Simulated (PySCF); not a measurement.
**methylacetylacetone (C₆H₁₀O₂): a tour of settings**

Aim: see how methylacetylacetone (C₆H₁₀O₂) (`CC(=O)C(C)C(C)=O`) answers to the choice of functional, basis, grid and SCF options, and what happens with inputs that are wrong on purpose.

Computed with PySCF 2.14.0, with density-fitted response routines of our own, on a single molecule, in the gas phase or a continuum. Atoms are numbered from 0 throughout.

## 1. Starting geometry

18 atoms, charge 0, multiplicity 1; geometry from: GFN2-xTB.

Bonds of the start (Å): C0–C1 1.50, C1–O2 1.21, C1–C3 1.53, C3–C4 1.52, C3–C5 1.53, C5–C6 1.50, C5–O7 1.20, C0–H8 1.09, C0–H9 1.09, C0–H10 1.09, C3–H11 1.09, C4–H12 1.09, C4–H13 1.09, C4–H14 1.09, C6–H15 1.09, C6–H16 1.09, C6–H17 1.09.

## 2. Shielding tensors: TPSS/cc-pVDZ-PP

Job settings and geometry (Å):

```
{"job": {"kind": "nmr", "xc": "TPSS", "basis": "cc-pVDZ-PP", "pop": false, "scf": {"aux": "def2-universal-jfit", "max_cycle": 54}}, "charge": 0, "multiplicity": 1}
C     -2.012801    -0.754027     0.116411
C     -0.674087    -0.959696    -0.523071
O     -0.280902    -2.025033    -0.927635
C      0.237288     0.266735    -0.568288
C     -0.485555     1.593463    -0.769464
C      0.939790     0.213880     0.791514
C      2.219082    -0.567290     0.785019
O      0.458215     0.720054     1.771475
H     -2.501154    -1.712855     0.269824
H     -1.880771    -0.243253     1.068240
H     -2.638555    -0.132397    -0.520067
H      0.973274     0.098169    -1.358198
H     -1.130233     1.554648    -1.644236
H      0.247081     2.384241    -0.917643
H     -1.077472     1.845188     0.105946
H      2.042633    -1.533573     0.314503
H      2.966608    -0.038021     0.196229
H      2.588802    -0.703917     1.797787
```

Level: TPSS/cc-pVDZ-PP.

Launch:

```
$ OMP_NUM_THREADS=1 python probes_run.py task.json out
```

One launch serves the whole session: the jobs run in the order shown.

The log of the run:

```text
KeyError: 'Element c (Z=6) not found in basis cc-pVDZ-PP version 0'
```

Run time: 0.01 s. Hardware: 1 thread of Intel Xeon 6975P-C, shared host.

Diagnosis: The basis cc-pVDZ-PP has no functions for an element of the molecule, so the input was refused before any integral. The remedy is to choose a basis that covers all elements.

## 3. NMR shieldings: B97-2/pcSseg-1

Settings changed since step 2:

```diff
@@ -1,2 +1,2 @@
-{"job": {"kind": "nmr", "xc": "TPSS", "basis": "cc-pVDZ-PP", "pop": false, "scf": {"aux": "def2-universal-jfit", "max_cycle": 54}}, "charge": 0, "multiplicity": 1}
+{"job": {"kind": "nmr", "xc": "B97-2", "basis": "pcSseg-1", "pop": false}, "charge": 0, "multiplicity": 1}
 C     -2.012801    -0.754027     0.116411
```

Method: GIAO B97-2/pcSseg-1 NMR shielding, non-relativistic, gas phase.

The log of the run:

```text
coarse grid: 14888 points
cycle   1  E = -384.6181168894  dE =  1.101e+00  |g| = 1.117e+00  |ddm| = 3.692e+00
cycle   2  E = -383.7838839432  dE =  8.342e-01  |g| = 2.353e+00  |ddm| = 3.197e+00
cycle   3  E = -384.8522699157  dE = -1.068e+00  |g| = 2.268e-01  |ddm| = 2.512e+00
cycle   4  E = -384.8640437085  dE = -1.177e-02  |g| = 7.588e-02  |ddm| = 2.404e-01
cycle   5  E = -384.8653638675  dE = -1.320e-03  |g| = 1.253e-02  |ddm| = 6.426e-02
cycle   6  E = -384.8653938954  dE = -3.003e-05  |g| = 4.709e-03  |ddm| = 1.149e-02
cycle   7  E = -384.8653987182  dE = -4.823e-06  |g| = 9.376e-04  |ddm| = 5.413e-03
final grid: 143384 points
cycle   8  E = -384.9310575509  dE = -9.399e-05  |g| = 6.761e-03  |ddm| = 4.376e-02
cycle   9  E = -384.9310346661  dE =  2.288e-05  |g| = 1.304e-02  |ddm| = 1.557e-02
cycle  10  E = -384.9310656409  dE = -3.097e-05  |g| = 1.253e-03  |ddm| = 1.029e-02
cycle  11  E = -384.9310659630  dE = -3.221e-07  |g| = 2.980e-04  |ddm| = 1.220e-03
cycle  12  E = -384.9310659841  dE = -2.109e-08  |g| = 5.731e-05  |ddm| = 3.409e-04
cycle  13  E = -384.9310659849  dE = -7.840e-10  |g| = 1.397e-05  |ddm| = 6.073e-05
converged SCF energy = -384.9310659849

GIAO shielding tensors (ppm)
atom      isotropic    diamagn.    paramagn.     s11        s22        s33       span
  0 C      160.585     253.552     -92.967    144.544    150.155    187.057     42.514
  1 C      -20.152     252.073    -272.225   -103.546    -49.881     92.972    196.518
  2 O     -330.719     401.118    -731.837   -897.577   -401.903    307.322   1204.900
  3 C      117.532     256.813    -139.281     83.002    128.041    141.554     58.552
  4 C      170.352     247.370     -77.018    161.656    166.615    182.784     21.128
  5 C      -19.862     252.493    -272.355   -103.841    -52.823     97.078    200.919
  6 C      155.119     252.344     -97.225    133.023    141.876    190.459     57.436
  7 O     -300.716     402.694    -703.410   -863.971   -397.950    359.772   1223.743
  8 H       30.155      29.311       0.843     26.612     28.241     35.610      8.998
  9 H       29.134      32.078      -2.944     25.074     30.530     31.798      6.723
 10 H       29.757      30.376      -0.619     25.603     30.303     33.365      7.762
 11 H       28.151      36.021      -7.871     24.800     28.489     31.163      6.362
 12 H       30.827      30.978      -0.151     27.465     28.232     36.784      9.319
 13 H       30.753      30.180       0.573     26.235     28.700     37.324     11.089
 14 H       29.641      31.690      -2.049     27.012     28.153     33.757      6.745
 15 H       28.786      31.329      -2.543     25.020     29.794     31.544      6.523
 16 H       29.752      29.950      -0.198     26.886     28.717     33.652      6.766
 17 H       29.997      29.026       0.971     26.287     28.086     35.618      9.331
```

It took 18 s on 1 thread of Intel Xeon 6975P-C, shared host; peak memory 0.83 GiB.

The references, computed at this level on geometries of the same kind, shield at (ppm): ¹H TMS 31.82, ¹³C TMS 186.2, ¹⁷O H2O 333.2. Their shielding less the atom's gives the shift. The references are single molecules in the gas phase, so shifts against H2O, NH3, PH3, H3PO4 or CFCl3 are not on the usual liquid scales and can be off by tens of ppm. Atoms listed in one row are averaged.

```csv
atoms,environment,σ (ppm),δ (ppm)
"C1, C5",ketone carbonyl carbon,-20.0,206.2
C3,sp3 CH α to a carbonyl,117.5,68.7
"C0, C6",methyl carbon α to a carbonyl,157.9,28.3
C4,methyl carbon,170.4,15.8
H11,hydrogen on an sp3 CH α to a carbonyl,28.15,3.67
"H8, H9, H10, H15, H16, H17",hydrogen on a methyl carbon α to a carbonyl,29.60,2.23
"H12, H13, H14",hydrogen on a methyl carbon,30.41,1.41
"O2, O7",ketone oxygen,-315.7,648.9
```

## 4. NMR shieldings: WP04/6-31G*

Settings changed since step 3:

```diff
@@ -1,2 +1,2 @@
-{"job": {"kind": "nmr", "xc": "B97-2", "basis": "pcSseg-1", "pop": false}, "charge": 0, "multiplicity": 1}
+{"job": {"kind": "nmr", "xc": "WP04", "basis": "6-31G*", "pop": true, "scf": {"max_cycle": 3}}, "charge": 0, "multiplicity": 1}
 C     -2.012801    -0.754027     0.116411
```

With the program's defaults for keys left out, this is: GIAO WP04/6-31G* NMR shielding, non-relativistic, gas phase.

The log of the run:

```text
final grid: 143384 points
cycle   1  E = -393.5503619778  dE =  1.083e+00  |g| = 1.454e+00  |ddm| = 4.035e+00
cycle   2  E = -391.9017335477  dE =  1.649e+00  |g| = 3.140e+00  |ddm| = 4.511e+00
cycle   3  E = -393.9314146731  dE = -2.030e+00  |g| = 4.406e-01  |ddm| = 3.763e+00
SCF not converged, last energy = -393.9314146731
```

Wall time 3.2 s (1 thread of Intel Xeon 6975P-C, shared host); peak memory 0.61 GiB.

Diagnosis: The cap of 3 cycles ended the SCF at a gradient of 4.4e-01. The remedy is to raise the cap. Numbers printed on the way are no properties of the molecule.

[end of part 1 of 2]
